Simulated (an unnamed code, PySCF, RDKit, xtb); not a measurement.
# C5H4F3N: which of the isomers drawn lies lowest?, part 2 of 2

Which of a sample of isomers of C5H4F3N is the most stable in the gas at 298.15 K, and what are its properties? The sample is small against all isomers, and the most stable one of this formula need not be in it.

xtb, the unnamed code and PySCF; isolated molecules. The steps go on from the part before.

### 12 Free energies and the winner

Energies in kcal/mol from c327a; G adds the thermal terms to the CCSD(T)/def2-SVP + MP2/def2-TZVPP - MP2/def2-SVP energy. The columns left of the relaxed level are at the tight-binding geometries.

| label | SMILES | spin | GFN2-xTB | HF/STO-3G | r2SCAN-D4/def2-SVP | B3LYP-D3(BJ)/def2-SVP | HF/def2-SVP | MP2/def2-SVP | CCSD(T)/def2-SVP + MP2/def2-TZVPP - MP2/def2-SVP | G | share at equilibrium | T1 |
| --- | --- | --- | --- | --- | --- | --- | --- | --- | --- | --- | --- | --- |
| c327a | FC(F)(F)c1cc[nH]c1 | singlet | 0.0 | 0.0 | 0.0 | 0.0 | 0.0 | 0.0 | 0.0 | 0.0 | 100.0 % | 0.012 |
| c706a | FC(F)(F)C1=CN=CC1 | singlet | 21.5 | 12.8 | 21.6 | 20.9 | 17.6 | 22.5 | 17.2 | 16.1 | < 0.1 % | 0.013 |
| c190a | FC(F)(F)C1=NCC=C1 | singlet | 22.8 | 12.1 | 21.9 | 21.4 | 18.6 | 22.4 | 17.2 | 16.2 | < 0.1 % | 0.012 |

Lowest found: c327a, `FC(F)(F)c1cc[nH]c1`, a singlet. Bond lengths: C1–C2 1.487 Å, C2–C3 1.428 Å, C3–C4 1.379 Å, C2–C5 1.383 Å, C1–F6 1.349 Å, C1–F7 1.348 Å, C1–F8 1.349 Å, C4–N9 1.376 Å, C5–N9 1.367 Å, C3–H10 1.087 Å, C4–H11 1.087 Å, N9–H12 1.012 Å, C5–H13 1.086 Å. Some angles: C1–C2–C3 126.5°, C1–C2–C5 125.7°, C3–C2–C5 107.8°, C2–C1–F6 112.2°, C2–C1–F7 111.5°, C2–C1–F8 112.2°, F6–C1–F7 107.2°, F6–C1–F8 106.2°, F7–C1–F8 107.2°, C2–C3–C4 106.8°.

```xyz
13

C    -1.1956    1.6390    2.8896
C    -0.7046    0.5290    2.0309
C    -1.1940    0.1765    0.7363
C    -0.4540   -0.9072    0.3120
C     0.3148   -0.3495    2.3514
F    -2.5025    1.5058    3.1960
F    -0.5173    1.7017    4.0527
F    -1.0709    2.8405    2.2891
N     0.4535   -1.2125    1.3000
H    -1.9956    0.6671    0.1895
H    -0.5012   -1.4820   -0.6096
H     1.1272   -1.9658    1.2570
H     0.9353   -0.4129    3.2409
```

### 13 Density, orbitals and dipole (PBE0/def2-SVPD)

The input, input.yaml:

```yaml
crystal:
  periodic: [false, false, false]
  atoms:
    - symbol: C
      position_ang: [-1.195595, 1.639045, 2.889628]
    - symbol: C
      position_ang: [-0.704580, 0.528950, 2.030897]
    - symbol: C
      position_ang: [-1.194011, 0.176506, 0.736314]
    - symbol: C
      position_ang: [-0.453964, -0.907227, 0.312024]
    - symbol: C
      position_ang: [0.314810, -0.349474, 2.351423]
    - symbol: F
      position_ang: [-2.502482, 1.505759, 3.196035]
    - symbol: F
      position_ang: [-0.517324, 1.701707, 4.052721]
    - symbol: F
      position_ang: [-1.070854, 2.840463, 2.289148]
    - symbol: N
      position_ang: [0.453529, -1.212495, 1.300046]
    - symbol: H
      position_ang: [-1.995599, 0.667144, 0.189492]
    - symbol: H
      position_ang: [-0.501183, -1.482020, -0.609640]
    - symbol: H
      position_ang: [1.127208, -1.965847, 1.257036]
    - symbol: H
      position_ang: [0.935338, -0.412941, 3.240863]
basis:
  gaussian:
    orbitals: def2-SVPD
hamiltonian:
  xc: pbe0
output: {forces: true, orbitals: {seedname: orbitals}}
```

Started as:

```bash
dft run input.yaml --threads 4 --pin off --max-ram 7830MiB --events-out events.jsonl --progress --plain --runs-dir runs
```

Log (excerpt; [...] marks lines left out):

```text
Warning: RAYON_NUM_THREADS=4 ignored (pool sized by the plan → 4); use --threads N
Functional definition: PBE0
  name "PBE0"
[...]
1831 factors; their error is unknown
[...]
mean field -14865.24528017 eV, -546.2876880211 hartree, gradient 7.0e-5 eV, S^2 0.000000; 0 other end points of the search recorded, 0 dependent functions left out
[...]
reference -14865.24531839 eV, -546.2876894256 hartree; 34, 34 occupied and 187, 187 virtual orbitals, 1831 factors
[...]
Atom 8 at     0.453529    -1.212495     1.300046 Å, force    -0.148547     0.180857     0.028107 eV/Å
Atom 9 at    -1.995599     0.667144     0.189492 Å, force     0.031418    -0.024936     0.012744 eV/Å
Atom 10 at    -0.501183    -1.482020    -0.609640 Å, force     0.001962     0.028895     0.045747 eV/Å
Atom 11 at     1.127208    -1.965847     1.257036 Å, force    -0.118563     0.133624     0.009041 eV/Å
Atom 12 at     0.935338    -0.412941     3.240863 Å, force    -0.027069     0.001271    -0.040907 eV/Å
Dipole moment:     0.479604    -0.768891    -0.373410 e Å
```

Wall time 6.6 s (4 threads of Arm Neoverse V1, shared host); peak memory 0.76 GiB.

### 14 Electronic excitations (TD-PBE0/def2-SVPD)

An in-house driver calls PySCF's response routines at TD-PBE0/def2-SVPD; it has no typed input.

Log:

```text
coarse grid: 12232 points
cycle   1  E = -546.0796213659  dE =  1.641e+00  |g| = 8.482e-01  |ddm| = 6.545e+00
cycle   2  E = -545.9646783974  dE =  1.149e-01  |g| = 1.211e+00  |ddm| = 2.561e+00
cycle   3  E = -546.2157985296  dE = -2.511e-01  |g| = 6.259e-02  |ddm| = 1.498e+00
cycle   4  E = -546.2162887403  dE = -4.902e-04  |g| = 4.052e-02  |ddm| = 1.609e-01
cycle   5  E = -546.2166583741  dE = -3.696e-04  |g| = 7.472e-03  |ddm| = 8.433e-02
cycle   6  E = -546.2166685092  dE = -1.014e-05  |g| = 3.756e-03  |ddm| = 1.941e-02
cycle   7  E = -546.2166718079  dE = -3.299e-06  |g| = 4.364e-04  |ddm| = 6.916e-03
final grid: 123336 points
cycle   8  E = -546.2876918108  dE = -3.772e-05  |g| = 7.899e-03  |ddm| = 1.145e-01
cycle   9  E = -546.2876837347  dE =  8.076e-06  |g| = 1.049e-02  |ddm| = 2.899e-02
cycle  10  E = -546.2877055825  dE = -2.185e-05  |g| = 7.256e-04  |ddm| = 1.530e-02
cycle  11  E = -546.2877056844  dE = -1.019e-07  |g| = 2.370e-04  |ddm| = 1.263e-03
cycle  12  E = -546.2877056956  dE = -1.111e-08  |g| = 5.950e-05  |ddm| = 5.479e-04
cycle  13  E = -546.2877056963  dE = -6.896e-10  |g| = 2.534e-05  |ddm| = 1.497e-04
converged SCF energy = -546.2877056963

Static polarisability (au): isotropic 65.978, principal 46.904 70.748 80.282

Singlet excitations
state   eV       nm        f      main configurations
  1   6.0624    204.5   0.00019   H->L+1 0.99
  2   6.4122    193.4   0.06858   H->L 0.61, H->L+2 0.18, H-1->L 0.16
  3   6.6572    186.2   0.05805   H->L+2 0.36, H->L 0.32, H-1->L 0.30
  4   6.9493    178.4   0.00002   H-1->L+1 0.96
  5   7.1352    173.8   0.00359   H->L+3 0.72, H->L+4 0.23
  6   7.1940    172.3   0.02837   H->L+4 0.72, H->L+3 0.23
  7   7.8078    158.8   0.54091   H-1->L 0.40, H->L+2 0.30, H-1->L+2 0.24
  8   7.8260    158.4   0.00392   H->L+6 0.40, H->L+5 0.38, H->L+7 0.16

Triplet excitations (Tamm-Dancoff, eV): 4.3537 5.1953 5.7183
```

The roots found:

| excited state | energy (eV) | strength |
| --- | --- | --- |
| 1 | 6.062 | 0.0002 |
| 2 | 6.412 | 0.0686 |
| 3 | 6.657 | 0.0580 |
| 4 | 6.949 | 0.0000 |
| 5 | 7.135 | 0.0036 |
| 6 | 7.194 | 0.0284 |
| 7 | 7.808 | 0.5409 |
| 8 | 7.826 | 0.0039 |

### 15 NMR shieldings (GIAO PBE0/pcSseg-1)

An in-house driver calls PySCF's response routines at GIAO PBE0/pcSseg-1; it has no typed input.

Log:

```text
coarse grid: 12232 points
cycle   1  E = -546.3942927271  dE =  1.715e+00  |g| = 8.989e-01  |ddm| = 3.494e+00
cycle   2  E = -546.2692104624  dE =  1.251e-01  |g| = 1.301e+00  |ddm| = 1.265e+00
cycle   3  E = -546.5385322311  dE = -2.693e-01  |g| = 6.245e-02  |ddm| = 7.314e-01
cycle   4  E = -546.5390049829  dE = -4.728e-04  |g| = 4.275e-02  |ddm| = 8.877e-02
cycle   5  E = -546.5394038852  dE = -3.989e-04  |g| = 7.136e-03  |ddm| = 4.238e-02
cycle   6  E = -546.5394125159  dE = -8.631e-06  |g| = 3.605e-03  |ddm| = 9.020e-03
cycle   7  E = -546.5394156153  dE = -3.099e-06  |g| = 4.638e-04  |ddm| = 3.428e-03
final grid: 123336 points
cycle   8  E = -546.6098350353  dE = -4.754e-05  |g| = 7.699e-03  |ddm| = 3.213e-02
cycle   9  E = -546.6098287136  dE =  6.322e-06  |g| = 1.006e-02  |ddm| = 1.434e-02
cycle  10  E = -546.6098479801  dE = -1.927e-05  |g| = 8.291e-04  |ddm| = 7.311e-03
cycle  11  E = -546.6098481022  dE = -1.222e-07  |g| = 3.227e-04  |ddm| = 8.545e-04
cycle  12  E = -546.6098481214  dE = -1.917e-08  |g| = 1.204e-04  |ddm| = 3.120e-04
cycle  13  E = -546.6098481241  dE = -2.725e-09  |g| = 4.127e-05  |ddm| = 1.167e-04
cycle  14  E = -546.6098481245  dE = -3.847e-10  |g| = 9.174e-06  |ddm| = 4.091e-05
converged SCF energy = -546.6098481245

GIAO shielding tensors (ppm)
atom      isotropic    diamagn.    paramagn.     s11        s22        s33       span
  0 C       53.127     241.354    -188.227     50.106     51.469     57.805      7.699
  1 C       61.315     267.514    -206.199      0.249     44.826    138.871    138.622
  2 C       70.259     253.103    -182.843    -10.166     56.911    164.033    174.198
  3 C       60.842     252.950    -192.108    -13.210     58.261    137.475    150.685
  4 C       62.228     247.796    -185.567     -7.758     52.754    141.688    149.446
  5 F      236.632     469.558    -232.926    155.020    224.069    330.807    175.787
  6 F      262.329     468.648    -206.320    181.843    244.961    360.182    178.339
  7 F      236.717     475.283    -238.566    155.153    224.122    330.874    175.721
  8 N       92.689     325.808    -233.119      0.193     96.924    180.951    180.759
  9 H       24.552      32.598      -8.045     21.540     25.205     26.912      5.372
 10 H       24.467      31.431      -6.964     21.165     25.012     27.225      6.060
 11 H       23.765      31.115      -7.350     17.715     23.355     30.224     12.510
 12 H       24.188      29.493      -5.305     20.317     25.386     26.863      6.545
```

Isotropic shieldings, averaged over atoms that the bond graph makes equivalent (absolute, not shifts):

| atoms | shielding (ppm) |
| --- | --- |
| C1 | 53.1 |
| C2 | 61.3 |
| C3 | 70.3 |
| C4 | 60.8 |
| C5 | 62.2 |
| F6, F7, F8 | 245.2 |
| N9 | 92.7 |
| H10 | 24.55 |
| H11 | 24.47 |
| H12 | 23.76 |
| H13 | 24.19 |

### 16 The cation at the same geometry (PBE0/def2-SVPD)

input.yaml: that of step 13 with these lines changed.

```diff
@@ -19,3 +19,3 @@
       position_ang: [-1.070854, 2.840463, 2.289148]
-    - symbol: N
+    - symbol: "N"
       position_ang: [0.453529, -1.212495, 1.300046]
@@ -30,6 +30,5 @@
 basis:
-  gaussian:
-    orbitals: def2-SVPD
-hamiltonian:
-  xc: pbe0
-output: {forces: true, orbitals: {seedname: orbitals}}
+  gaussian: {orbitals: def2-SVPD}
+hamiltonian: {xc: pbe0}
+total_charge: 1
+magnetization: {spin_polarized: true, initial_magnetization: 1}
```

Started as:

```bash
dft run input.yaml --threads 4 --pin off --max-ram 7830MiB --events-out events.jsonl --progress --plain --runs-dir runs
```

Log (excerpt; [...] marks lines left out):

```text
Warning: RAYON_NUM_THREADS=4 ignored (pool sized by the plan → 4); use --threads N
Functional definition: PBE0
  name "PBE0"
[...]
1831 factors; their error is unknown
[...]
mean field -14856.32711669 eV, -545.9599515582 hartree, gradient 2.0e-5 eV, S^2 0.763726; 2 other end points of the search recorded, 0 dependent functions left out
reference -14856.32715528 eV, -545.9599529762 hartree; 34, 33 occupied and 187, 188 virtual orbitals, 1831 factors
Total energy: -14856.32715528 eV, -545.9599529762 hartree
```

Wall time 12 s (4 threads of Arm Neoverse V1, shared host); peak memory 0.94 GiB.

Difference from the parent: 8.92 eV.

### 17 The anion at the same geometry (PBE0/def2-SVPD)

input.yaml: that of step 16 with these lines changed.

```diff
@@ -30,5 +30,11 @@
 basis:
-  gaussian: {orbitals: def2-SVPD}
-hamiltonian: {xc: pbe0}
-total_charge: 1
-magnetization: {spin_polarized: true, initial_magnetization: 1}
+  gaussian:
+    orbitals: def2-SVPD
+total_charge: -1
+hamiltonian:
+  xc: {name: PBE0}
+magnetization:
+  spin_polarized: true
+  initial_magnetization: 1
+scf:
+  lower_state_search: "off"
```

Started as:

```bash
dft run input.yaml --threads 4 --pin off --max-ram 7830MiB --events-out events.jsonl --progress --plain --runs-dir runs
```

Log (excerpt; [...] marks lines left out):

```text
Warning: RAYON_NUM_THREADS=4 ignored (pool sized by the plan → 4); use --threads N
Functional definition: PBE0
  name "PBE0"
[...]
1831 factors; their error is unknown
[...]
a density is far from that of the atoms, so the factors are made again for it
2238 factors; integrals over basis functions are off by at most 8.2e-4 eV
mean field -14863.79531476 eV, -546.2344027751 hartree, gradient 3.7e-6 eV, S^2 0.750247; 0 other end points of the search recorded, 0 dependent functions left out
reference -14863.79535189 eV, -546.2344041395 hartree; 35, 34 occupied and 186, 187 virtual orbitals, 2238 factors
Total energy: -14863.79535189 eV, -546.2344041395 hartree
Checks for a lower state left out: stability, starts, cluster_reference, orbital_swaps, neighbouring_geometries, increment
```

Wall time 15 s (4 threads of Arm Neoverse V1, shared host); peak memory 0.91 GiB.

Parent less the species with the added electron: -1.45 eV. The extra electron isn't bound at this geometry, so the number measures the basis, not the molecule.

### 18 The triplet at the same geometry (PBE0/def2-SVPD)

input.yaml: that of step 17 with these lines changed.

```diff
@@ -19,3 +19,3 @@
       position_ang: [-1.070854, 2.840463, 2.289148]
-    - symbol: "N"
+    - symbol: N
       position_ang: [0.453529, -1.212495, 1.300046]
@@ -32,9 +32,6 @@
     orbitals: def2-SVPD
-total_charge: -1
-hamiltonian:
-  xc: {name: PBE0}
 magnetization:
   spin_polarized: true
-  initial_magnetization: 1
-scf:
-  lower_state_search: "off"
+  initial_magnetization: 2
+hamiltonian:
+  xc: pbe0
```

Started as:

```bash
dft run input.yaml --threads 4 --pin off --max-ram 7830MiB --events-out events.jsonl --progress --plain --runs-dir runs
```

Log (excerpt; [...] marks lines left out):

```text
Warning: RAYON_NUM_THREADS=4 ignored (pool sized by the plan → 4); use --threads N
Functional definition: PBE0
  name "PBE0"
[...]
1831 factors; their error is unknown
[...]
mean field -14860.84246924 eV, -546.1258877037 hartree, gradient 1.1e-5 eV, S^2 2.021121; 2 other end points of the search recorded, 0 dependent functions left out
reference -14860.84250803 eV, -546.1258891293 hartree; 35, 33 occupied and 186, 188 virtual orbitals, 1831 factors
Total energy: -14860.84250803 eV, -546.1258891293 hartree
```

Run time: 26 s. Hardware: 4 threads of Arm Neoverse V1, shared host; peak memory 1.4 GiB.

It lies 4.40 eV above the singlet.

### 19 Summary of results

What follows sums up all 2 parts.

```
                                           quantity                                                                    value
                             lowest structure found                                              FC(F)(F)c1cc[nH]c1, singlet
                                      next finalist                    FC(F)(F)C1=CN=CC1, singlet, 16.1 kcal/mol higher in G
          share at equilibrium, among the finalists                                                                  100.0 %
                                             funnel  25 starts, 24 minima at GFN2-xTB, 7 screening runs, 3 relaxed, 3 ranked
                     dipole moment (PBE0/def2-SVPD)                                                                   4.71 D
                       HOMO energy (PBE0/def2-SVPD)                                                                 -6.89 eV
                       LUMO energy (PBE0/def2-SVPD)                                                                  0.22 eV
                     HOMO–LUMO gap (PBE0/def2-SVPD)                                                                  7.11 eV
              lowest excitation (TD-PBE0/def2-SVPD)                                                      6.06 eV (f = 0.000)
       strongest of the states computed, same level                                                      7.81 eV (f = 0.541)
lowest triplet excitation, same level, Tamm-Dancoff                                                                  4.35 eV
                         vertical ionisation energy                                                                  8.92 eV
                         vertical electron affinity                       -1.45 eV (unbound: the value depends on the basis)
                      vertical triplet less singlet                                                                 +4.40 eV
```

What this shows: The search ends on `FC(F)(F)c1cc[nH]c1`. Among the finalists first place is clear (16.1 kcal/mol); structures outside the list aren't covered. GFN2-xTB, HF/STO-3G, r2SCAN-D4/def2-SVP, B3LYP-D3(BJ)/def2-SVP, HF/def2-SVP and MP2/def2-SVP already put its bonding pattern lowest among the structures in one piece. The search is not exhaustive (a finite list of starts, one conformer a finalist), so a lower isomer can't be ruled out. Only 14 drawn patterns were tried, so whole families of isomers are missing, and the result ranks this sample alone.
